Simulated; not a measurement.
# A two-dimensional sheet of CdTe of the honeycomb type: a line through an energy map

How does the energy of a two-dimensional sheet of CdTe of the honeycomb type (2 atoms in the cell) vary with buckling: height of Cd1 above Te2, at lattice constant a of the sheet (both vectors scaled alike) = 4.87 Å?

Program: an electronic-structure code. Level of theory: DFT PBE+D3(BJ), scalar-relativistic, plane waves, PAW. These are calculated values, not measurements.

30 further runs of the same task are left out: 30 set aside as unsound or not needed. Runs told in other sessions of the task aren't counted.

## Step 1: The starting structure

It takes space group P3m1 (No. 156, trigonal). Conventional cell: a = 4.870 Å, b = 4.870 Å, c = 28.000 Å, α = 90.00°, β = 90.00°, γ = 120.00°. Cd (site symmetry 3m) has 3 Te at 2.83 Å in its first shell of neighbours. Te (site symmetry 3m) is surrounded by 3 Cd at 2.83 Å.

Structure file:

```
Cd Te
1.0
     4.87000    0.00000    0.00000
    -2.43500    4.21754    0.00000
     0.00000    0.00000   28.00000
Cd Te
1 1
Direct
  0.33333 0.66667 0.50511
  0.66667 0.33333 0.49489
```

This is the geometry of the first run shown, built on a cell relaxed beforehand with the same method.

## Step 2: Plan of the line

Atoms count from 1 in the order of the input.

The lattice constant and the buckling of a sheet are varied, nothing relaxed.

The axes are (1) lattice constant a of the sheet (both vectors scaled alike): 8 values from 4.33 to 4.96 Å; (2) buckling: height of Cd1 above Te2: 8 values from 0.000 to 1.000 Å.

Nothing else is relaxed. Points are written as (first, second).

## Step 3: The run at (4.87 Å, 0.286 Å)

The sheet is isolated along c: the input cuts the Coulomb interaction between periodic copies.

Input file input.yaml:

```yaml
crystal:
  lattice:
    - [4.87, 0.0, 0.0]
    - [-2.435, 4.2175437164, 0.0]
    - [0.0, 0.0, 28.0]
  atoms:
    - { symbol: Cd, position: [0.3333333333, 0.6666666667, 0.5051071429] }
    - { symbol: Te, position: [0.6666666667, 0.3333333333, 0.4948928571] }
  periodic: [true, true, false]
basis:
  ecutwfc: 420
kpoints:
  mp_grid: { grid: [9, 9, 1] }
hamiltonian:
  xc: pbe
  pseudopotentials: { kind: paw, paw: { folder: soft_1 } }
  dispersion: d3bj
scf:
  occupations: { method: gaussian, width: 0.02 }
output:
  forces: true
  stress: true
  eigenvalues: true
```

Started as:

```sh
dft run input.yaml --threads 1 --pin off --max-ram 3072MiB --backend cpu --events-out ev --progress --plain --runs-dir out
```

The log of the run, shortened:

```text
Warning: RAYON_NUM_THREADS=1 ignored (pool sized by the plan → 1); use --threads N
[...]
Pseudopotentials: kind: paw
Pseudopotential: Cd, paw, valence charge 20, recommended cutoff 420 eV (normal), <dir>
Pseudopotential: Te, paw, valence charge 16, recommended cutoff 420 eV (normal), <dir>
Functional definition: PBE
[...]
Crystal: 2 atoms, lattice volume = 575.104 Å³
Basis set: ecut = 420 eV, 11211 PW (Γ), exchange–correlation on 72×72×384 points (8 copies of the dense FFT grid, shifted against one another)
Bands: 22, of which v1, the nominal top of the filled ones, is band 18 counted from 1 (17 counted from 0)
Symmetry: 6 space group operations
Space group: P3m1 (ITA 156), of the structure as read, at distance tolerance 8.3e-5 Å
k-points: 12 of 81 (time reversal used)
[...]
SCF iter   1: F=—  HF=-15235.646624 eV  |F-HF|=—  |Δ(HF+E_count)|=         —  Δρ=9.30e-3  dr2=1.37e0  ethr=3.10e-3  ⟨swp⟩=14.0  Hψ=1994  notcnv=0
[...]
SCF iter   9: F=-15235.242204 eV  HF=-15235.242204 eV  |F-HF|=9.58e-9  |Δ(HF+E_count)|=   5.38e-8  Δρ=1.70e-6  dr2=1.36e-8  ethr=2.78e-10  ⟨swp⟩=15.2  Hψ=1559  notcnv=0
[...]
SCF converged after 9 iterations
Free energy (F): -15235.242204 eV
[...]
E sigma→0 (E₀):  -15235.242204 eV
Fermi energy:    -5.206414 eV
[...]
--- Forces (eV/Å), atoms counted from 1 ---
  atom   1  Cd     0.00000000    -0.00000000    -0.00027023
  atom   2  Te     0.00000000     0.00000000     0.00026565
[...]
--- 2D stress c σ (N/m, compression-positive) ---
       -1.387390       0.000000       0.000000
        0.000000      -1.387390       0.000000
        0.000000       0.000000       0.000000
  P = ½ c Tr σ = -1.3874 N/m
--- Band table (eV; the first three rows and the last of 12) ---
  k-point 0: bands = ["-107.4353", "-68.5324", "-68.4698", "-68.4698", "-41.0473", "-41.0473", "-40.9032", "-40.9032", "-40.8631", "-15.6604", "-13.5011", "-13.5011", "-13.2858", "-13.2858", "-13.0979", "-6.4751", "-5.7214", "-5.7214", "-4.8726", "-1.0074", "-0.3749", "-0.3749"]
[...]
  ° read free of the cell's end (the report's vacuum.weakly_bound_levels)
```

It took 19 s on 1 thread of Arm Neoverse V1, shared host; peak memory 0.61 GiB.

Read from this run: gap on the mesh 0.67 eV (a mesh can miss band crossings, so it may be none).

## Step 4: Point (4.87 Å, 0.429 Å)

input.yaml, as its differences from that of step 3:

```diff
@@ -6,4 +6,4 @@
   atoms:
-    - { symbol: Cd, position: [0.3333333333, 0.6666666667, 0.5051071429] }
-    - { symbol: Te, position: [0.6666666667, 0.3333333333, 0.4948928571] }
+    - { symbol: Cd, position: [0.3333333333, 0.6666666667, 0.5076607143] }
+    - { symbol: Te, position: [0.6666666667, 0.3333333333, 0.4923392857] }
   periodic: [true, true, false]
```

Started as:

```sh
dft run input.yaml --threads 1 --pin off --max-ram 3072MiB --backend cpu --events-out ev --progress --plain --runs-dir out
```

The log of the run, shortened:

```text
[...]
SCF converged after 9 iterations
Free energy (F): -15235.237221 eV
[...]
E sigma→0 (E₀):  -15235.237221 eV
Fermi energy:    -5.121818 eV
[...]
--- Forces (eV/Å), atoms counted from 1 ---
  atom   1  Cd     0.00000000    -0.00000000    -0.08084696
  atom   2  Te     0.00000000     0.00000000     0.08084705
[...]
--- 2D stress c σ (N/m, compression-positive) ---
       -1.528973       0.000000       0.000000
        0.000000      -1.528973       0.000000
        0.000000       0.000000       0.000000
  P = ½ c Tr σ = -1.5290 N/m
--- Band table (eV; the first three rows and the last of 12) ---
  k-point 0: bands = ["-107.3493", "-68.4529", "-68.3803", "-68.3803", "-40.9889", "-40.9889", "-40.8617", "-40.8617", "-40.8260", "-15.5561", "-13.3941", "-13.3941", "-13.2033", "-13.2033", "-13.0478", "-6.5406", "-5.6396", "-5.6396", "-4.7006", "-1.1874", "-0.3036", "-0.3036"]
[...]
  ° read free of the cell's end (the report's vacuum.weakly_bound_levels)
```

Wall time 25 s (1 thread of Arm Neoverse V1, shared host); peak memory 0.61 GiB.

From the log: gap on the mesh 0.84 eV; ionisation potential 5.25 eV (top face), 5.83 eV (bottom face); electron affinity 4.41 eV (top face), 4.99 eV (bottom face).

## Step 5: Point (4.87 Å, 0.571 Å)

input.yaml, as its differences from that of step 4:

```diff
@@ -6,4 +6,4 @@
   atoms:
-    - { symbol: Cd, position: [0.3333333333, 0.6666666667, 0.5076607143] }
-    - { symbol: Te, position: [0.6666666667, 0.3333333333, 0.4923392857] }
+    - { symbol: Cd, position: [0.3333333333, 0.6666666667, 0.5101964286] }
+    - { symbol: Te, position: [0.6666666667, 0.3333333333, 0.4898035714] }
   periodic: [true, true, false]
```

Started as:

```sh
dft run input.yaml --threads 1 --pin off --max-ram 3072MiB --backend cpu --events-out ev --progress --plain --runs-dir out
```

The log of the run, shortened:

```text
Warning: RAYON_NUM_THREADS=1 ignored (pool sized by the plan → 1); use --threads N
[...]
Pseudopotentials: kind: paw
Pseudopotential: Cd, paw, valence charge 20, recommended cutoff 420 eV (normal), <dir>
Pseudopotential: Te, paw, valence charge 16, recommended cutoff 420 eV (normal), <dir>
Functional definition: PBE
[...]
Crystal: 2 atoms, lattice volume = 575.104 Å³
Basis set: ecut = 420 eV, 11211 PW (Γ), exchange–correlation on 72×72×384 points (8 copies of the dense FFT grid, shifted against one another)
Bands: 22, of which v1, the nominal top of the filled ones, is band 18 counted from 1 (17 counted from 0)
Symmetry: 6 space group operations
Space group: P3m1 (ITA 156), of the structure as read, at distance tolerance 8.3e-5 Å
k-points: 12 of 81 (time reversal used)
[...]
SCF iter   1: F=—  HF=-15235.618998 eV  |F-HF|=—  |Δ(HF+E_count)|=         —  Δρ=9.18e-3  dr2=1.53e0  ethr=3.10e-3  ⟨swp⟩=13.7  Hψ=1943  notcnv=0
[...]
SCF iter   8: F=-15235.215989 eV  HF=-15235.215989 eV  |F-HF|=4.39e-8  |Δ(HF+E_count)|=   1.29e-6  Δρ=3.52e-6  dr2=5.75e-8  ethr=2.78e-10  ⟨swp⟩=18.8  Hψ=1867  notcnv=0
[...]
SCF converged after 8 iterations
Free energy (F): -15235.215989 eV
[...]
E sigma→0 (E₀):  -15235.215989 eV
Fermi energy:    -5.016489 eV
[...]
--- Forces (eV/Å), atoms counted from 1 ---
  atom   1  Cd    -0.00000000    -0.00000000    -0.22933104
  atom   2  Te     0.00000000     0.00000000     0.22930758
[...]
--- 2D stress c σ (N/m, compression-positive) ---
       -1.705802       0.000000       0.000000
        0.000000      -1.705802       0.000000
        0.000000       0.000000       0.000000
  P = ½ c Tr σ = -1.7058 N/m
--- Band table (eV; the first three rows and the last of 12) ---
  k-point 0: bands = ["-107.2463", "-68.3567", "-68.2735", "-68.2735", "-40.9135", "-40.9135", "-40.8065", "-40.8065", "-40.7764", "-15.4212", "-13.2660", "-13.2660", "-13.1026", "-13.1026", "-12.9865", "-6.6122", "-5.5339", "-5.5339", "-4.4993", "-1.3663", "-0.2123", "-0.2123"]
[...]
  ° read free of the cell's end (the report's vacuum.weakly_bound_levels)
```

Wall time 23 s (1 thread of Arm Neoverse V1, shared host); peak memory 0.61 GiB.

This gives gap on the mesh 1.03 eV; ionisation potential 5.15 eV (top face), 5.92 eV (bottom face); electron affinity 4.11 eV (top face), 4.88 eV (bottom face).

## Step 6: Point (4.87 Å, 0.714 Å)

input.yaml, as its differences from that of step 5:

```diff
@@ -6,4 +6,4 @@
   atoms:
-    - { symbol: Cd, position: [0.3333333333, 0.6666666667, 0.5101964286] }
-    - { symbol: Te, position: [0.6666666667, 0.3333333333, 0.4898035714] }
+    - { symbol: Cd, position: [0.3333333333, 0.6666666667, 0.51275] }
+    - { symbol: Te, position: [0.6666666667, 0.3333333333, 0.48725] }
   periodic: [true, true, false]
```

Started as:

```sh
dft run input.yaml --threads 1 --pin off --max-ram 3072MiB --backend cpu --events-out ev --progress --plain --runs-dir out
```

The log of the run, shortened:

```text
[...]
SCF converged after 8 iterations
Free energy (F): -15235.168739 eV
[...]
E sigma→0 (E₀):  -15235.168739 eV
Fermi energy:    -4.847866 eV
[...]
--- Forces (eV/Å), atoms counted from 1 ---
  atom   1  Cd    -0.00000000    -0.00000000    -0.44075410
  atom   2  Te     0.00000000     0.00000000     0.44069315
[...]
--- 2D stress c σ (N/m, compression-positive) ---
       -1.899277      -0.000000       0.000000
        0.000000      -1.899277       0.000000
        0.000000       0.000000       0.000000
  P = ½ c Tr σ = -1.8993 N/m
--- Band table (eV; the first three rows and the last of 12) ---
  k-point 0: bands = ["-107.1351", "-68.2516", "-68.1591", "-68.1591", "-40.8238", "-40.8238", "-40.7390", "-40.7390", "-40.7151", "-15.2617", "-13.1283", "-13.1283", "-12.9911", "-12.9911", "-12.9178", "-6.6838", "-5.4079", "-5.4079", "-4.2881", "-1.5369 (-1.5370°)", "-0.2273", "-0.1051"]
[...]
  ° read free of the cell's end (the report's vacuum.weakly_bound_levels)
```

Wall time 18 s (1 thread of Arm Neoverse V1, shared host); peak memory 0.6 GiB.

Read from this run: gap on the mesh 1.12 eV; ionisation potential 4.93 eV (top face), 5.89 eV (bottom face); electron affinity 3.81 eV (top face), 4.77 eV (bottom face).

## Step 7: Grid point (4.87 Å, 0.857 Å)

input.yaml, as its differences from that of step 6:

```diff
@@ -6,4 +6,4 @@
   atoms:
-    - { symbol: Cd, position: [0.3333333333, 0.6666666667, 0.51275] }
-    - { symbol: Te, position: [0.6666666667, 0.3333333333, 0.48725] }
+    - { symbol: Cd, position: [0.3333333333, 0.6666666667, 0.5153035714] }
+    - { symbol: Te, position: [0.6666666667, 0.3333333333, 0.4846964286] }
   periodic: [true, true, false]
```

Started as:

```sh
dft run input.yaml --threads 1 --pin off --max-ram 3072MiB --backend cpu --events-out ev --progress --plain --runs-dir out
```

The log of the run, shortened:

```text
Warning: RAYON_NUM_THREADS=1 ignored (pool sized by the plan → 1); use --threads N
[...]
Pseudopotentials: kind: paw
Pseudopotential: Cd, paw, valence charge 20, recommended cutoff 420 eV (normal), <dir>
Pseudopotential: Te, paw, valence charge 16, recommended cutoff 420 eV (normal), <dir>
Functional definition: PBE
[...]
Crystal: 2 atoms, lattice volume = 575.104 Å³
Basis set: ecut = 420 eV, 11211 PW (Γ), exchange–correlation on 72×72×384 points (8 copies of the dense FFT grid, shifted against one another)
Bands: 22, of which v1, the nominal top of the filled ones, is band 18 counted from 1 (17 counted from 0)
Symmetry: 6 space group operations
Space group: P3m1 (ITA 156), of the structure as read, at distance tolerance 8.3e-5 Å
k-points: 12 of 81 (time reversal used)
[...]
SCF iter   1: F=—  HF=-15235.515665 eV  |F-HF|=—  |Δ(HF+E_count)|=         —  Δρ=9.15e-3  dr2=1.87e0  ethr=3.10e-3  ⟨swp⟩=12.8  Hψ=1875  notcnv=0
[...]
SCF iter   8: F=-15235.087754 eV  HF=-15235.087754 eV  |F-HF|=7.20e-9  |Δ(HF+E_count)|=   3.68e-7  Δρ=3.76e-6  dr2=8.78e-8  ethr=2.78e-10  ⟨swp⟩=13.1  Hψ=1866  notcnv=0
[...]
SCF converged after 8 iterations
Free energy (F): -15235.087754 eV
[...]
E sigma→0 (E₀):  -15235.087754 eV
Fermi energy:    -4.678592 eV
[...]
--- Forces (eV/Å), atoms counted from 1 ---
  atom   1  Cd    -0.00000000    -0.00000000    -0.69798602
  atom   2  Te     0.00000000     0.00000000     0.69796332
[...]
--- 2D stress c σ (N/m, compression-positive) ---
       -2.085306       0.000000       0.000000
        0.000000      -2.085306       0.000000
        0.000000       0.000000       0.000000
  P = ½ c Tr σ = -2.0853 N/m
--- Band table (eV; the first three rows and the last of 12) ---
  k-point 0: bands = ["-107.0263", "-68.1470", "-68.0480", "-68.0480", "-40.7250", "-40.7250", "-40.6630", "-40.6630", "-40.6457", "-15.0869", "-12.9938", "-12.9938", "-12.8780", "-12.8780", "-12.8466", "-6.7511", "-5.2671", "-5.2671", "-4.0903", "-1.6857 (-1.6857°)", "-0.3271", "0.0122"]
[...]
  ° read free of the cell's end (the report's vacuum.weakly_bound_levels)
```

Wall time 17 s (1 thread of Arm Neoverse V1, shared host); peak memory 0.59 GiB.

From the log: gap on the mesh 1.18 eV; ionisation potential 4.70 eV (top face), 5.83 eV (bottom face); electron affinity 3.52 eV (top face), 4.66 eV (bottom face).

## Step 8: Grid point (4.87 Å, 1.000 Å)

input.yaml, as its differences from that of step 7:

```diff
@@ -6,4 +6,4 @@
   atoms:
-    - { symbol: Cd, position: [0.3333333333, 0.6666666667, 0.5153035714] }
-    - { symbol: Te, position: [0.6666666667, 0.3333333333, 0.4846964286] }
+    - { symbol: Cd, position: [0.3333333333, 0.6666666667, 0.5178571429] }
+    - { symbol: Te, position: [0.6666666667, 0.3333333333, 0.4821428571] }
   periodic: [true, true, false]
```

Started as:

```sh
dft run input.yaml --threads 1 --pin off --max-ram 3072MiB --backend cpu --events-out ev --progress --plain --runs-dir out
```

The log of the run, shortened:

```text
Warning: RAYON_NUM_THREADS=1 ignored (pool sized by the plan → 1); use --threads N
[...]
Pseudopotentials: kind: paw
Pseudopotential: Cd, paw, valence charge 20, recommended cutoff 420 eV (normal), <dir>
Pseudopotential: Te, paw, valence charge 16, recommended cutoff 420 eV (normal), <dir>
Functional definition: PBE
[...]
Crystal: 2 atoms, lattice volume = 575.104 Å³
Basis set: ecut = 420 eV, 11211 PW (Γ), exchange–correlation on 72×72×384 points (8 copies of the dense FFT grid, shifted against one another)
Bands: 22, of which v1, the nominal top of the filled ones, is band 18 counted from 1 (17 counted from 0)
Symmetry: 6 space group operations
Space group: P3m1 (ITA 156), of the structure as read, at distance tolerance 8.3e-5 Å
k-points: 12 of 81 (time reversal used)
[...]
SCF iter   1: F=—  HF=-15235.423305 eV  |F-HF|=—  |Δ(HF+E_count)|=         —  Δρ=9.19e-3  dr2=2.14e0  ethr=3.10e-3  ⟨swp⟩=12.6  Hψ=1879  notcnv=0
[...]
SCF iter   8: F=-15234.967923 eV  HF=-15234.967923 eV  |F-HF|=5.66e-9  |Δ(HF+E_count)|=   5.78e-7  Δρ=2.96e-6  dr2=6.45e-8  ethr=2.78e-10  ⟨swp⟩=16.1  Hψ=1620  notcnv=0
[...]
SCF converged after 8 iterations
Free energy (F): -15234.967923 eV
[...]
E sigma→0 (E₀):  -15234.967923 eV
Fermi energy:    -4.522234 eV
[...]
--- Forces (eV/Å), atoms counted from 1 ---
  atom   1  Cd    -0.00000000    -0.00000000    -0.98045557
  atom   2  Te     0.00000000     0.00000000     0.98044111
[...]
--- 2D stress c σ (N/m, compression-positive) ---
       -2.242738       0.000000       0.000000
        0.000000      -2.242738       0.000000
        0.000000       0.000000       0.000000
  P = ½ c Tr σ = -2.2427 N/m
--- Band table (eV; the first three rows and the last of 12) ---
  k-point 0: bands = ["-106.9261", "-68.0487", "-67.9469", "-67.9469", "-40.6213", "-40.6213", "-40.5821", "-40.5821", "-40.5716", "-14.9050", "-12.8713", "-12.8713", "-12.7767", "-12.7701", "-12.7701", "-6.8121", "-5.1163", "-5.1163", "-3.9284", "-1.7990 (-1.7991°)", "-0.4207", "0.1339"]
[...]
  ° read free of the cell's end (the report's vacuum.weakly_bound_levels)
```

It took 17 s on 1 thread of Arm Neoverse V1, shared host; peak memory 0.6 GiB.

Read from this run: gap on the mesh 1.19 eV; ionisation potential 4.46 eV (top face), 5.77 eV (bottom face); electron affinity 3.27 eV (top face), 4.58 eV (bottom face).

## Step 9: Results

| buckling: height of Cd1 above Te2 (Å) | step | energy (meV/atom) | slope (meV/atom per Å) | band gap on the k-mesh (eV) |
| --- | --- | --- | --- | --- |
| 0.000 | – | 1.7 | 0 | 0.50 |
| 0.143 | – | 1.0 | −9 | 0.55 |
| 0.286 | 3 | 0 | 0 | 0.67 |
| 0.429 | 4 | 2.5 | 40 | 0.84 |
| 0.571 | 5 | 13 | 115 | 1.03 |
| 0.714 | 6 | 37 | 220 | 1.12 |
| 0.857 | 7 | 77 | 349 | 1.18 |
| 1.000 | 8 | 137 | 490 | 1.19 |

Energies count from the lowest point of the line. Rows without a step come from runs not printed here or follow by symmetry. Slopes come from the forces (and the stress, where the cell changes), not from differences of energies.

**Reading.** The lowest point computed on the line is at 0.286 Å. A fit to energies and slopes at the lowest point and its two neighbours puts the minimum at 0.2853 Å, with a curvature of about 160 meV/atom per Å². The well is lopsided: two grid steps out, the energy rises by 1.7 meV/atom towards smaller values and 13 meV/atom towards larger ones. The highest point computed, at 1.000 Å, lies 137 meV/atom above the lowest. This is one cut through a surface in two coordinates; the map's lowest point lies off it. Spin-orbit coupling is left out, which matters for the bands of Te.

The gaps are Kohn-Sham values of a semilocal functional, not quasiparticle or optical gaps. Such gaps usually fall short of the measured ones; spin-orbit coupling, left out here, narrows gaps with Te, so the two errors partly cancel.
